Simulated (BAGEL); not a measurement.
# CHClFGeN (SMILES N#[C][GeH]([F])[Cl]): a chain of runs

We compute the energy (HF/cc-pVDZ), then the energy (NEVPT2(2,2)/cc-pVDZ) of CHClFGeN. 

Program for the calculation: BAGEL 1.2.2.

2 further runs of the same task are left out: 2 set aside as unsound or not needed.

### Step 1. The structure to begin with

CHClFGeN: 6 atoms, total charge 0, spin state singlet. SMILES: `N#[C][GeH]([F])[Cl]`. The Ge3–Cl5 distance was set to 4.859 Å, away from the relaxed value. At this shape a bond of the SMILES string is far longer than usual.

Bond lengths: N1–C2 1.151 Å, C2–Ge3 1.913 Å, Ge3–F4 1.718 Å, Ge3–H6 1.520 Å. Angles: N1–C2–Ge3 178.0°, C2–Ge3–F4 105.5°, C2–Ge3–H6 113.0°, F4–Ge3–H6 109.5°.

### Step 2. A single-point energy at HF/cc-pVDZ (density fitting with svp-jkfit) (run 1)

Input file input.json:

```json
{ "bagel" : [

{
  "title" : "molecule",
  "basis" : "cc-pvdz.json",
  "df_basis" : "svp-jkfit",
  "geometry" : [
    { "atom" : "N", "xyz" : [  0.16482758, -7.23439695,  3.82065395 ] },
    { "atom" : "C", "xyz" : [  1.09627359, -5.26964870,  3.83841737 ] },
    { "atom" : "Ge", "xyz" : [  2.57233866, -1.97169866,  3.96616286 ] },
    { "atom" : "F", "xyz" : [  5.70720533, -2.39518629,  3.23994111 ] },
    { "atom" : "Cl", "xyz" : [ -1.18599212,  3.11445763, -2.69078103 ] },
    { "atom" : "H", "xyz" : [  2.34594947, -0.73865237,  6.55149717 ] }
  ]
},
{
  "title" : "hf"
},
{
  "title" : "print",
  "file" : "orbitals.molden",
  "orbitals" : "true"
}

]}
```

The basis set cc-pVDZ is read from a file made from the Basis Set Exchange's data (not shown).

The run is started by

```sh
$ BAGEL_NUM_THREADS=1 BAGEL input.json > input.out
```

The program printed:

```text
* using 1 threads per process

  ===============================================================
  ===============================================================

  *** Geometry ***

  { "atom" : "N", "xyz" : [      0.164828,     -7.234397,      3.820654 ] },
  { "atom" : "C", "xyz" : [      1.096274,     -5.269649,      3.838417 ] },
  { "atom" : "Ge", "xyz" : [      2.572339,     -1.971699,      3.966163 ] },
  { "atom" : "F", "xyz" : [      5.707205,     -2.395186,      3.239941 ] },
  { "atom" : "Cl", "xyz" : [     -1.185992,      3.114458,     -2.690781 ] },
  { "atom" : "H", "xyz" : [      2.345949,     -0.738652,      6.551497 ] },

  Number of auxiliary basis functions:      641

  Since a DF basis is specified, we compute 2- and 3-index integrals:
    o Being stored without compression. Storage requirement is 0.043 GB

  Number of basis functions:       92
  Number of electrons      :       72

    * METHOD: MOLECULE                             0.50

  *** RHF ***

  === Nuclear Repulsion ===
   327.5507965940

      * DIIS with orbital gradients will be used.

  === RHF iteration (cc-pvdz.json) ===
      0      -2726.58163418          0.02068700           0.22
      1      -2726.13432708          0.02531415           0.22
      2      -2726.92947180          0.00523967           0.21
      3      -2726.97915895          0.00264999           0.21
      4      -2727.00793897          0.00113808           0.21
      5      -2727.01442269          0.00079848           0.21
      6      -2727.01540597          0.00098964           0.21
      7      -2727.01677878          0.00032795           0.22
      8      -2727.01719352          0.00005576           0.21
      9      -2727.01720141          0.00002931           0.21
     10      -2727.01720438          0.00001921           0.21
     11      -2727.01720617          0.00001539           0.21
     12      -2727.01720764          0.00001262           0.20
     13      -2727.01720933          0.00001150           0.21
     14      -2727.01721184          0.00000985           0.21
     15      -2727.01721417          0.00000657           0.21
     16      -2727.01721533          0.00000491           0.21
     17      -2727.01721580          0.00000291           0.21
     18      -2727.01721590          0.00000198           0.21
     19      -2727.01721592          0.00000133           0.21
     20      -2727.01721592          0.00000100           0.21
     21      -2727.01721592          0.00000046           0.21
     22      -2727.01721592          0.00000036           0.21
     23      -2727.01721592          0.00000030           0.22
     24      -2727.01721592          0.00000026           0.21
     25      -2727.01721592          0.00000022           0.21
     26      -2727.01721593          0.00000021           0.21
     27      -2727.01721593          0.00000014           0.21
     28      -2727.01721593          0.00000010           0.21
     29      -2727.01721593          0.00000007           0.21
     30      -2727.01721593          0.00000004           0.21
     31      -2727.01721593          0.00000003           0.21
     32      -2727.01721593          0.00000002           0.21
     33      -2727.01721593          0.00000001           0.21
     34      -2727.01721593          0.00000001           0.21
    * SCF iteration converged.

    * Permanent dipole moment:
           (   -1.310953,     1.270379,    -3.387788) a.u.

    * METHOD: HF                                   7.80

    * METHOD: PRINT                                0.02

  ===============================================================
```

Run time: 8.7 s. Hardware: 1 thread of Arm Neoverse V1, shared host; peak memory 0.18 GiB.

### Step 3. A single-point energy at NEVPT2(2,2)/cc-pVDZ (density fitting with svp-jkfit) (run 2)

Input file input.json:

```json
{ "bagel": [

{
  "title": "molecule",
  "basis": "cc-pvdz.json",
  "df_basis": "svp-jkfit",
  "angstrom": false,
  "geometry": [
    { "atom": "N", "xyz": [     0.16482758,    -7.23439695,     3.82065395 ] },
    { "atom": "C", "xyz": [     1.09627359,    -5.26964870,     3.83841737 ] },
    { "atom": "Ge", "xyz": [     2.57233866,    -1.97169866,     3.96616286 ] },
    { "atom": "F", "xyz": [     5.70720533,    -2.39518629,     3.23994111 ] },
    { "atom": "Cl", "xyz": [    -1.18599212,     3.11445763,    -2.69078103 ] },
    { "atom": "H", "xyz": [     2.34594947,    -0.73865237,     6.55149717 ] }
  ]
},

{ "title": "hf" },

{ "title": "nevpt2", "nstate": 1, "nact": 2, "nclosed": 35, "active": [36, 37], "maxiter": 200, "natocc": true, "ncore": 17 },

{ "title": "print", "file": "orbitals.molden", "orbitals": true }

]}
```

The basis set cc-pVDZ is read from a file made from the Basis Set Exchange's data (not shown).

The run is started by

```sh
$ BAGEL_NUM_THREADS=1 BAGEL input.json > input.out
```

The program printed:

```text
* using 1 threads per process

  ===============================================================
  ===============================================================

  *** Geometry ***

  { "atom" : "N", "xyz" : [      0.164828,     -7.234397,      3.820654 ] },
  { "atom" : "C", "xyz" : [      1.096274,     -5.269649,      3.838417 ] },
  { "atom" : "Ge", "xyz" : [      2.572339,     -1.971699,      3.966163 ] },
  { "atom" : "F", "xyz" : [      5.707205,     -2.395186,      3.239941 ] },
  { "atom" : "Cl", "xyz" : [     -1.185992,      3.114458,     -2.690781 ] },
  { "atom" : "H", "xyz" : [      2.345949,     -0.738652,      6.551497 ] },

  Number of auxiliary basis functions:      641

  Since a DF basis is specified, we compute 2- and 3-index integrals:
    o Being stored without compression. Storage requirement is 0.043 GB

  Number of basis functions:       92
  Number of electrons      :       72

    * METHOD: MOLECULE                             0.51

  *** RHF ***

  === Nuclear Repulsion ===
   327.5507965940

      * DIIS with orbital gradients will be used.

  === RHF iteration (cc-pvdz.json) ===
      0      -2726.58163418          0.02068700           0.23
      1      -2726.13432708          0.02531415           0.21
      2      -2726.92947180          0.00523967           0.21
      3      -2726.97915895          0.00264999           0.21
      4      -2727.00793897          0.00113808           0.21
      5      -2727.01442269          0.00079848           0.21
      6      -2727.01540597          0.00098964           0.21
      7      -2727.01677878          0.00032795           0.21
      8      -2727.01719352          0.00005576           0.21
      9      -2727.01720141          0.00002931           0.21
     10      -2727.01720438          0.00001921           0.21
     11      -2727.01720617          0.00001539           0.21
     12      -2727.01720764          0.00001262           0.21
     13      -2727.01720933          0.00001150           0.21
     14      -2727.01721184          0.00000985           0.21
     15      -2727.01721417          0.00000657           0.21
     16      -2727.01721533          0.00000491           0.21
     17      -2727.01721580          0.00000291           0.20
     18      -2727.01721590          0.00000198           0.21
     19      -2727.01721592          0.00000133           0.21
     20      -2727.01721592          0.00000100           0.21
     21      -2727.01721592          0.00000046           0.21
     22      -2727.01721592          0.00000036           0.22
     23      -2727.01721592          0.00000030           0.22
     24      -2727.01721592          0.00000026           0.21
     25      -2727.01721592          0.00000022           0.22
     26      -2727.01721593          0.00000021           0.22
     27      -2727.01721593          0.00000014           0.22
     28      -2727.01721593          0.00000010           0.22
     29      -2727.01721593          0.00000007           0.21
     30      -2727.01721593          0.00000004           0.21
     31      -2727.01721593          0.00000003           0.21
     32      -2727.01721593          0.00000002           0.21
     33      -2727.01721593          0.00000001           0.21
     34      -2727.01721593          0.00000001           0.21
    * SCF iteration converged.

    * Permanent dipole moment:
           (   -1.310953,     1.270379,    -3.387788) a.u.

    * METHOD: HF                                   7.86

    * freezing 17 orbitals
  ---------------------------
      CASSCF calculation
  ---------------------------

    ==== Active orbitals : =====
         Orbital 36
         Orbital 37
    ============================

    * nstate   :      1
    * nclosed  :     35
    * nact     :      2
    * nvirt    :     55
  === CASSCF iteration (cc-pvdz.json) ===

    * Using the second-order algorithm

      0  0     -2727.11579812     8.95e-03      0.05

      1  0     -2727.14017988     3.11e-04      1.31

      2  0     -2727.14021235     1.49e-03      1.27

      3  0     -2727.14054339     4.65e-05      1.67

      4  0     -2727.14056080     1.55e-04      1.50

      5  0     -2727.14057114     2.99e-05      1.64

      6  0     -2727.14057007     2.56e-04      1.58

      7  0     -2727.14058127     1.74e-05      1.71

      8  0     -2727.14058280     1.29e-05      1.12

      9  0     -2727.14058377     1.19e-05      1.60

     10  0     -2727.14058442     8.97e-06      1.62

     11  0     -2727.14058487     7.53e-06      1.66

     12  0     -2727.14058518     6.19e-06      1.52

     13  0     -2727.14058540     5.17e-06      1.62

     14  0     -2727.14058555     4.33e-06      1.56

     15  0     -2727.14058567     3.65e-06      1.70

     16  0     -2727.14058575     3.08e-06      1.61

     17  0     -2727.14058580     2.61e-06      1.68

     18  0     -2727.14058584     2.22e-06      1.57

     19  0     -2727.14058587     1.89e-06      1.64

     20  0     -2727.14058590     1.61e-06      1.56

     21  0     -2727.14058591     1.37e-06      1.61

     22  0     -2727.14058592     1.17e-06      1.80

     23  0     -2727.14058593     1.00e-06      1.72

     24  0     -2727.14058594     8.60e-07      1.70

     25  0     -2727.14058594     7.37e-07      1.81

     26  0     -2727.14058595     6.32e-07      1.56

     27  0     -2727.14058595     5.42e-07      1.78

     28  0     -2727.14058595     4.65e-07      1.61

     29  0     -2727.14058595     3.99e-07      1.45

     30  0     -2727.14058595     3.42e-07      1.45

     31  0     -2727.14058595     2.94e-07      1.57

     32  0     -2727.14058595     2.52e-07      1.59

     33  0     -2727.14058595     2.17e-07      1.65

     34  0     -2727.14058595     1.86e-07      1.58

     35  0     -2727.14058596     1.60e-07      1.58

     36  0     -2727.14058596     1.37e-07      1.61

     37  0     -2727.14058596     1.18e-07      1.59

     38  0     -2727.14058596     1.02e-07      1.54

     39  0     -2727.14058596     8.73e-08      1.64

     40  0     -2727.14058596     7.50e-08      1.58

     41  0     -2727.14058596     6.45e-08      1.70

     42  0     -2727.14058596     5.54e-08      1.57

     43  0     -2727.14058596     4.76e-08      1.62

     44  0     -2727.14058596     4.10e-08      1.56

     45  0     -2727.14058596     3.52e-08      1.64

     46  0     -2727.14058596     3.03e-08      1.54

     47  0     -2727.14058596     2.60e-08      1.64

     48  0     -2727.14058596     2.24e-08      1.55

     49  0     -2727.14058596     1.92e-08      1.62

     50  0     -2727.14058596     1.65e-08      1.60

     51  0     -2727.14058596     1.42e-08      1.66

     52  0     -2727.14058596     1.22e-08      1.56

     53  0     -2727.14058596     1.05e-08      1.56

     54  0     -2727.14058596     9.04e-09      1.54

    * Second-order optimization converged. *

     guess   0:   closed 1.                   open ..

  === FCI iteration ===

      0  0     -2726.96464672     9.82e-02      0.00
      1  0     -2727.11773609     3.72e-02      0.00
      2  0 *   -2727.14058596     4.25e-16      0.00

     * ci vector, state   0, <S^2> = 0.0000
       2.     0.7120107211
       .2    -0.7021685930

  === DF-NEVPT2 calculation ===

    * 3-index integral transformation done
    * assembly done

      NEVPT2 correlation energy:   -0.6700399155      0.29

          (+0)     -0.5900380980
          (+0)'    -0.0111663811
          (+1)     -0.0230675245
          (+1)'    -0.0000000000
          (+2)     -0.0000004935
          (-1)     -0.0457543228
          (-1)'     0.0000000000
          (-2)     -0.0000130956

      NEVPT2 total energy:       -2727.8106258712

    * METHOD: NEVPT2                              87.04

    * METHOD: PRINT                                0.03

  ===============================================================
```

Run time: 96 s. Hardware: 1 thread of Arm Neoverse V1, shared host; peak memory 0.2 GiB.

### Step 4. Results

| quantity | value |
| --- | --- |
| run 1, HF/cc-pVDZ: total energy | -2727.01722 Eh |
| run 1, HF/cc-pVDZ: dipole moment | 9.78 D |
| run 1, HF/cc-pVDZ: HOMO energy | -8.48 eV |
| run 1, HF/cc-pVDZ: LUMO energy | -4.62 eV |
| run 1, HF/cc-pVDZ: HOMO–LUMO gap | 3.86 eV |
| run 2, NEVPT2(2,2)/cc-pVDZ: total energy | -2727.81063 Eh |

**Reading.** One bond (run 1, HF/cc-pVDZ) is far stretched, which a spin-restricted single reference describes badly; a broken-symmetry solution may lie lower.
